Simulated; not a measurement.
# CrCdC4N4: a trial structure relaxed, part 3 of 4

Aim: relax a trial structure of CrCdC4N4 and see where it ends.

DFT PBE, scalar-relativistic, plane waves, PAW.

**5. Changed: mp_grid.shift [0.5, 0.5, 0.5], hubbard.sites [{species: Cr, l: d, u_eff: 8.0}], hubbard.double_counting fll**

Input file input.yaml:

```yaml
crystal:
  lattice:
    - [7.7537517422, 0.0, 0.0]
    - [0.0, 7.7537517422, 0.0]
    - [0.0, 0.0, 5.3643052274]
  atoms:
    - { symbol: Cr, position: [0.5, 0.5, 0.0], spin: 3.12 }
    - { symbol: Cd, position: [0.0, 0.0, 0.0] }
    - { symbol: C, position: [0.211600273, 0.788399727, 0.0] }
    - { symbol: C, position: [0.788399727, 0.211600273, 0.0] }
    - { symbol: C, position: [0.211600273, 0.211600273, 0.0] }
    - { symbol: C, position: [0.788399727, 0.788399727, 0.0] }
    - { symbol: "N", position: [0.3181480609, 0.6818519391, 0.0] }
    - { symbol: "N", position: [0.6818519391, 0.3181480609, 0.0] }
    - { symbol: "N", position: [0.3181480609, 0.3181480609, 0.0] }
    - { symbol: "N", position: [0.6818519391, 0.6818519391, 0.0] }
basis:
  ecutwfc: 420
kpoints:
  mp_grid: { grid: [4, 4, 6], shift: [0.5, 0.5, 0.5] }
hamiltonian:
  xc: pbe
  hubbard: { sites: [{ species: Cr, l: d, u_eff: 8.0 }], double_counting: fll }
scf:
  occupations: { method: gaussian, width: 0.02 }
output:
  forces: true
  eigenvalues: true
  stress: true
magnetization:
  spin_polarized: true
```

Command:

```
dft run input.yaml --threads 1 --pin off --max-ram 2560MiB --backend cpu --events-out ev --progress --plain --runs-dir out
```

Log:

```text
Warning: RAYON_NUM_THREADS=1 ignored (pool sized by the plan → 1); use --threads N
Cr: projections on atomic orbitals take those of the free atom [Ne] 3s2 3p6 3d5 4s1, of charge +0.00 (hamiltonian.pseudopotentials.projection_atoms); the dataset's partial waves leave at most 7.0e-7 of an orbital's norm unspanned inside its sphere
Cd: projections on atomic orbitals take those of the free atom [Ar 3d10] 4s2 4p6 4d10 5s2, of charge +0.00 (hamiltonian.pseudopotentials.projection_atoms); the dataset's partial waves leave at most 1.3e-5 of an orbital's norm unspanned inside its sphere
C: projections on atomic orbitals take those of the free atom [He] 2s2 2p2, of charge +0.00 (hamiltonian.pseudopotentials.projection_atoms); the dataset's partial waves leave at most 3.7e-9 of an orbital's norm unspanned inside its sphere
N: projections on atomic orbitals take those of the free atom [He] 2s2 2p3, of charge +0.00 (hamiltonian.pseudopotentials.projection_atoms); the dataset's partial waves leave at most 9.3e-9 of an orbital's norm unspanned inside its sphere
Engine: dft, x86_64-unknown-linux-gnu
Pseudopotentials: kind: paw
Pseudopotential: Cr, paw, valence charge 14, recommended cutoff 420 eV (normal), Cr.paw
Pseudopotential: Cd, paw, valence charge 20, recommended cutoff 420 eV (normal), Cd.paw
Pseudopotential: C, paw, valence charge 4, recommended cutoff 420 eV (normal), C.paw
Pseudopotential: N, paw, valence charge 5, recommended cutoff 420 eV (normal), N.paw
Functional definition: PBE
  parameter kappa = 0.804
  parameter beta = 0.06672455060314922
  exchange = pbe_x(kappa = kappa, mu = beta*pi^2/3)
  correlation = pbe_c(beta = beta)
Crystal: 10 atoms, lattice volume = 322.506 Å³
Basis set: ecut = 420 eV, 6293 PW (Γ), exchange–correlation on 108×108×72 points (8 copies of the dense FFT grid, shifted against one another)
Bands: 47, of which v1, the nominal top of the filled ones, is band 35 counted from 1 (34 counted from 0)
Symmetry: 16 space group operations
Space group: P4/mmm (ITA 123), of the structure as read, at distance tolerance 6.9e-5 Å
Magnetic group: BNS 123.339 (UNI 999), of the structure as read, at distance tolerance 6.9e-5 Å
k-points: 9 of 96
Non-local potential: Cr, projectors of the file, l = 0: 3, l = 1: 2, l = 2: 3, l = 3: 1
Non-local potential: Cd, projectors of the file, l = 0: 3, l = 1: 2, l = 2: 2, l = 3: 1
Non-local potential: C, projectors of the file, l = 0: 2, l = 1: 2, l = 2: 1
Non-local potential: N, projectors of the file, l = 0: 2, l = 1: 2, l = 2: 1
PAW form: soft (Blöchl's): semilocal exchange-correlation on the pseudo side does not see the compensation charge
PAW one-centre angular grid: Cr, 590 points (default); XC on 64 Gauss nodes
PAW one-centre angular grid: Cd, 590 points (default); XC on 64 Gauss nodes
PAW one-centre angular grid: C, 110 points (default); XC on 64 Gauss nodes
PAW one-centre angular grid: N, 110 points (default); XC on 64 Gauss nodes
Initial density: superposition of atomic densities (neutral atoms: chi_scale 0, normalization atom)
Starting moments: Σ|m| = 3.12 μB on 1 of 10 sites
Initial wavefunctions: pseudopotential atomic-orbital guess
Functional: x = pbe(κ = 0.804, μ = 0.2195149727645171), c = pbe(β = 0.06672455060314922)
SCF iter   1: F=—  HF=-14173.636817 eV  |F-HF|=—  |Δ(HF+E_count)|=         —  Δρ=4.90e-2 (↑4.88e-2 ↓4.90e-2)  dr2=3.32e1  dr2_m=3.31e-1  M=4.000 μB ∫|m|=4.265 μB  β_m=1.00  ethr=3.10e-3  ⟨swp⟩=6.6  Hψ=3400  notcnv=0
preconditioner: auto → Resta (q_TF=auto, 2.115 Å⁻¹)  ε∞=3.1  [insulator: Δε(μ)=1.733 eV  Ē_g=9.668 eV  σ=0.020 eV  W_gap=1.00  n_scr=46 (ndim 8)  ℏωp=14.0 eV  f_vac=0.432  D(μ)=0.00/eV (n_scr^D=0)  ε∞_Penn≈3.1]
spin=Collinear: Resta preconditioning applied to the charge; magnetization (m = ρ↑ − ρ↓) channel mixes plain (no charge-response kernel on spin).
SCF iter   2: F=—  HF=-14167.145929 eV  |F-HF|=—  |Δ(HF+E_count)|=    6.49e0  Δρ=2.71e-2 (↑2.52e-2 ↓2.71e-2)  dr2=8.08e0  dr2_m=2.33e-1  M=4.000 μB ∫|m|=4.538 μB  β_m=1.00  ethr=3.10e-3  ⟨swp⟩=3.0  Hψ=1817  notcnv=0  defer=89
SCF iter   3: F=—  HF=-14164.910374 eV  |F-HF|=—  |Δ(HF+E_count)|=    2.24e0  Δρ=1.14e-2 (↑1.14e-2 ↓1.09e-2)  dr2=1.22e0  dr2_m=1.20e-2  M=4.000 μB ∫|m|=4.621 μB  β_m=1.00  ethr=3.10e-3  ⟨swp⟩=3.2  Hψ=1706  notcnv=0  defer=86
SCF iter   4: F=—  HF=-14164.776750 eV  |F-HF|=—  |Δ(HF+E_count)|=   1.34e-1  Δρ=4.29e-3 (↑4.29e-3 ↓4.17e-3)  dr2=1.85e-1  dr2_m=1.10e-3  M=4.000 μB ∫|m|=4.617 μB  β_m=0.30  ethr=1.75e-3  ⟨swp⟩=2.8  Hψ=1628  notcnv=0  defer=83
SCF iter   5: F=—  HF=-14164.900554 eV  |F-HF|=—  |Δ(HF+E_count)|=   1.24e-1  Δρ=1.50e-3 (↑1.50e-3 ↓1.04e-3)  dr2=2.36e-2  dr2_m=1.60e-3  M=4.000 μB ∫|m|=4.594 μB  β_m=0.30  ethr=2.64e-4  ⟨swp⟩=3.3  Hψ=1402  notcnv=0  defer=83
Mixer restart at iter 5: flushing history
spin-set hold released at iteration 5 (site moments contracting): the magnetisation degrees of freedom join the quasi-Newton model from the next iteration; the mixer history was flushed
SCF iter   6: F=—  HF=-14164.990132 eV  |F-HF|=—  |Δ(HF+E_count)|=   8.96e-2  Δρ=1.14e-3 (↑1.14e-3 ↓6.96e-4)  dr2=1.25e-2  dr2_m=1.14e-3  M=4.000 μB ∫|m|=4.576 μB  β_m=0.65  ethr=3.37e-5  ⟨swp⟩=2.5  Hψ=1201  notcnv=0  defer=83
SCF iter   7: F=—  HF=-14165.110983 eV  |F-HF|=—  |Δ(HF+E_count)|=   1.21e-1  Δρ=1.51e-3 (↑1.38e-3 ↓1.51e-3)  dr2=3.45e-2  dr2_m=6.34e-4  M=4.000 μB ∫|m|=4.514 μB  β_m=0.55  ethr=1.79e-5  ⟨swp⟩=3.7  Hψ=1803  notcnv=0  defer=83
SCF iter   8: F=—  HF=-14165.107038 eV  |F-HF|=—  |Δ(HF+E_count)|=   3.95e-3  Δρ=5.26e-4 (↑5.26e-4 ↓2.29e-4)  dr2=9.82e-4  dr2_m=3.45e-4  M=4.000 μB ∫|m|=4.501 μB  β_m=0.78  ethr=1.79e-5  ⟨swp⟩=2.4  Hψ=1482  notcnv=0  defer=83
SCF iter   9: F=—  HF=-14165.108160 eV  |F-HF|=—  |Δ(HF+E_count)|=   1.12e-3  Δρ=1.92e-4 (↑1.87e-4 ↓1.92e-4)  dr2=2.71e-4  dr2_m=3.11e-5  M=4.000 μB ∫|m|=4.481 μB  β_m=0.71  ethr=1.40e-6  ⟨swp⟩=2.3  Hψ=1627  notcnv=0  defer=83
SCF iter  10: F=—  HF=-14165.108088 eV  |F-HF|=—  |Δ(HF+E_count)|=   7.14e-5  Δρ=8.25e-5 (↑8.25e-5 ↓4.24e-5)  dr2=2.66e-5  dr2_m=9.41e-6  M=4.000 μB ∫|m|=4.475 μB  β_m=0.78  ethr=3.87e-7  ⟨swp⟩=2.1  Hψ=1473  notcnv=0  defer=83
SCF iter  11: F=—  HF=-14165.108072 eV  |F-HF|=—  |Δ(HF+E_count)|=   1.66e-5  Δρ=2.54e-5 (↑2.54e-5 ↓2.22e-5)  dr2=5.23e-6  dr2_m=7.70e-7  M=4.000 μB ∫|m|=4.471 μB  β_m=0.83  ethr=3.79e-8  ⟨swp⟩=2.5  Hψ=1449  notcnv=0  defer=83
SCF iter  12: F=—  HF=-14165.108070 eV  |F-HF|=—  |Δ(HF+E_count)|=   1.85e-6  Δρ=1.74e-5 (↑1.74e-5 ↓1.09e-5)  dr2=1.48e-6  dr2_m=2.26e-7  M=4.000 μB ∫|m|=4.470 μB  β_m=0.75  ethr=7.47e-9  ⟨swp⟩=2.0  Hψ=1375  notcnv=0  defer=83
SCF iter  13: F=-14165.108069 eV  HF=-14165.108069 eV  |F-HF|=4.97e-8  |Δ(HF+E_count)|=   7.47e-7  Δρ=3.25e-6 (↑2.98e-6 ↓3.25e-6)  dr2=6.46e-8  dr2_m=2.21e-8  M=4.000 μB ∫|m|=4.469 μB  ethr=1.43e-10  ⟨swp⟩=12.4  Hψ=4682  notcnv=0
SCF 1 converged in 13 iterations: F = -14165.108069 eV  dr2 = 6.46e-8
Symmetry: 8 space group operations
k-points: 12 of 96
Initial density: read from a saved state, or passed on in memory by an earlier SCF of this step, an earlier step, the calling program or the single point that the run made first
Starting moments: Σ|m| = 3.12 μB on 1 of 10 sites; this step starts from the density that it was given
Initial wavefunctions: those read from a saved state, or passed on in memory by an earlier step or the calling program
iter 1 solved again at ethr=9.21e-11 eV; its pass at ethr=1.43e-6 eV (dr2=6.45e-8 eV) is discarded
SCF iter   1: F=—  HF=-14165.108069 eV  |F-HF|=—  |Δ(HF+E_count)|=         —  Δρ=3.25e-6 (↑2.98e-6 ↓3.25e-6)  dr2=6.45e-8  dr2_m=2.22e-8  M=4.000 μB ∫|m|=4.469 μB  ethr=9.21e-11  ⟨swp⟩=1.0  Hψ=4990  notcnv=0
preconditioner: auto → Resta (q_TF=auto, 2.115 Å⁻¹)  ε∞=2.7  [insulator: Δε(μ)=3.187 eV  Ē_g=11.558 eV  σ=0.020 eV  W_gap=1.00  n_scr=46 (ndim 8)  ℏωp=15.2 eV  f_vac=0.499  D(μ)=0.00/eV (n_scr^D=0)  ε∞_Penn≈2.7  vacuum switching on, ρ_ref=9.7e-3 e/Å³]
spin=Collinear: Resta preconditioning applied to the charge; magnetization (m = ρ↑ − ρ↓) channel mixes plain (no charge-response kernel on spin).
an SCF along what the orbitals of the run's state read of its open shells (or to have them read: on a GPU, or by another smearing), with 8 of the crystal's symmetry operations given up (12 k-points in place of 9), reached no lower state that the run goes on to. This is no proof of a minimum
SCF converged after 13 iterations
Magnetization: 4.0000 μB (37.0000 up, 33.0000 down)
Absolute magnetization: 4.4696 μB (∫|ρ↑−ρ↓|, with the PAW one-centre terms)
Spin contamination: 0.0199 ħ² per cell (⟨S²⟩ above its minimum at these occupations)
Per-site moments (μB) at R_I (Å): [(3.012519584665795, 0.8225622581950894), (-0.00043898602684932017, 0.9571214871559072), (0.012623225089186653, 0.4819425597244869), (0.012623225089186703, 0.4819425597244869), (0.012623225089186665, 0.4819425597244864), (0.012623225089186726, 0.48194255972448724), (-0.029720100952145834, 0.4819425597244869), (-0.029720100952145796, 0.4819425597244869), (-0.029720100952145848, 0.4819425597244864), (-0.029720100952145938, 0.48194255972448724)]
Free energy (F): -14165.108069 eV
Harris-Foulkes:  -14165.108069 eV  (|F-HF|=4.97e-8)
Internal energy: -14165.108069 eV  (E = F + TS)
E sigma→0 (E₀):  -14165.108069 eV
Fermi energy:    -0.434252 eV
--- Per-component energies (eV) ---
  E_band       = -1403.324002
  E_kinetic    = 1697.292950
  E_local      = -12016.803179  (includes V_loc(G=0)·N_el)
  E_nonlocal   = 421.797033
  E_hartree    = 5157.357963
  E_xc         = -731.733494
  E_vxc        = -918.880815  (∫ρ·V_xc dr)
  E_hubbard    = 2.222232  (on-site DFT+U / exact-exchange correction)
  E_vhub       = -13.424406  (the Hubbard potential's part of the band-sum identity)
  E_paw        = -6188.858028  (= ΣΔE_a)
  E_vpaw       = -888.017764  (= ΣTr[D̂ρ^β])
  E_aug_tail   = 0.000808  (compensation charges beyond the density's cutoff)
  E_ewald      = -2506.384354
  E_smearing   = -0.000000  (= −TS)
  E_closure    = 0.000000  (closes the sum)
  Σ components = -14165.108069   (vs F -14165.108069, Δ=0.00e0)
--- Forces (eV/Å), atoms counted from 1 ---
  atom   1  Cr    -0.00000000    -0.00000000     0.00000000
  atom   2  Cd     0.00000000    -0.00000000     0.00000000
  atom   3  C      0.26431831    -0.26431831     0.00000000
  atom   4  C     -0.26431831     0.26431831     0.00000000
  atom   5  C      0.26431831     0.26431831     0.00000000
  atom   6  C     -0.26431831    -0.26431831     0.00000000
  atom   7  N     -1.04882983     1.04882983     0.00000000
  atom   8  N      1.04882983    -1.04882983     0.00000000
  atom   9  N     -1.04882983    -1.04882983     0.00000000
  atom  10  N      1.04882983     1.04882983     0.00000000
  max |Σ_I F_I| component: 2.22e-16 eV/Å
--- Stress (GPa, compression-positive) ---
        1.836763       0.000000       0.000000
        0.000000       1.836763       0.000000
        0.000000       0.000000       0.052973
  P = ⅓ Tr σ = 1.2422 GPa (12.422 kbar)
--- Band table (eV; the first three rows and the last of 18) ---
  k-point 0 ↑: bands = ["-102.6170", "-73.2502", "-63.9020", "-63.5876", "-63.5876", "-44.7013", "-44.7013", "-44.4637", "-18.2934", "-18.1113", "-18.1099", "-18.0304", "-9.4196", "-9.2572", "-8.7603", "-8.6216", "-8.6214", "-8.4702", "-7.4368", "-7.3565", "-7.0263", "-6.7354", "-6.1240", "-6.0291", "-6.0250", "-4.6330", "-4.5806", "-4.4625", "-4.2927", "-4.1181", "-4.1083", "-4.0742", "-3.6090", "-3.5702", "-3.5679", "-3.5446", "-2.1694", "1.8176", "3.0600", "3.2117", "3.2709", "3.6180", "3.8448", "3.9423", "3.9479", "4.1348", "4.4130"]
  k-point 1 ↑: bands = ["-102.6170", "-73.2501", "-63.9020", "-63.5876", "-63.5876", "-44.7013", "-44.7013", "-44.4637", "-18.2946", "-18.1109", "-18.1095", "-18.0302", "-9.4205", "-9.2568", "-8.7612", "-8.6229", "-8.6227", "-8.4701", "-7.4321", "-7.3541", "-7.0252", "-6.7346", "-6.1073", "-6.0394", "-6.0365", "-4.6426", "-4.5931", "-4.4538", "-4.2380", "-4.1349", "-4.1061", "-4.0641", "-3.6082", "-3.5785", "-3.5671", "-3.5519", "-2.1635", "1.4435", "3.1974", "3.2388", "3.2790", "3.3797", "3.8800", "3.9283", "4.0336", "4.0675", "4.3875"]
  k-point 2 ↑: bands = ["-102.6170", "-73.2500", "-63.9020", "-63.5876", "-63.5876", "-44.7013", "-44.7013", "-44.4637", "-18.2957", "-18.1105", "-18.1091", "-18.0300", "-9.4212", "-9.2564", "-8.7621", "-8.6242", "-8.6240", "-8.4699", "-7.4274", "-7.3516", "-7.0240", "-6.7339", "-6.0873", "-6.0523", "-6.0481", "-4.6623", "-4.5896", "-4.4456", "-4.1934", "-4.1517", "-4.1038", "-4.0489", "-3.6075", "-3.5869", "-3.5663", "-3.5591", "-2.1577", "1.1590", "3.0165", "3.2510", "3.2675", "3.5473", "3.8571", "3.9235", "4.0064", "4.0209", "4.3648"]
  k-point 8 ↓: bands = ["-102.6164", "-69.5214", "-63.9010", "-63.5873", "-63.5873", "-41.2835", "-41.2835", "-40.2734", "-18.2336", "-18.1293", "-18.1277", "-18.0527", "-9.3233", "-9.1374", "-8.6233", "-8.6233", "-8.4645", "-8.1306", "-7.4124", "-7.2719", "-7.1223", "-5.5220", "-4.8538", "-4.7685", "-4.5646", "-4.5422", "-4.3976", "-4.3495", "-4.2422", "-3.9331", "-3.7845", "-3.6518", "-2.1202", "1.4323", "2.9760", "3.2110", "3.2737", "3.4909", "3.6700", "3.8479", "3.8876", "4.4368", "4.7595", "5.2585", "5.5460", "5.6733", "5.7137"]
Occupation matrices written to <dir>
```

It took 29 s on 1 thread of Intel Xeon Platinum 8488C (Sapphire Rapids), shared host; peak memory 1.1 GiB.

| run | ending | energy change | pressure (GPa) | gap (eV) | abs. moment (μB) | force (eV/Å) | cycles | time |
| --- | --- | --- | --- | --- | --- | --- | --- | --- |
| step 4 | converged | 0 | 0.0 | 1.91 | 4.44 | 0.00 | - | 14 min |
| variant | converged | +271.3 meV/atom (Hubbard term changed: no physical gain or loss) | 1.2 | 3.19 | 4.47 | 1.48 | 13 | 29 s |

Changing the k-point mesh, Hubbard U and double counting of the Hubbard term moves the energy by +271.3 meV/atom, and the pressure goes from 0.0 to 1.2 GPa, the gap on the mesh goes from 1.91 to 3.19 eV and the largest force goes from 0.00 to 1.48 eV/Å. The U term adds an energy of its own, so the shift says nothing about which run is better. A gap read on a mesh depends on which points the mesh holds, and a coarse mesh shifts the density too.

(Part 3 of 4 ends here.)
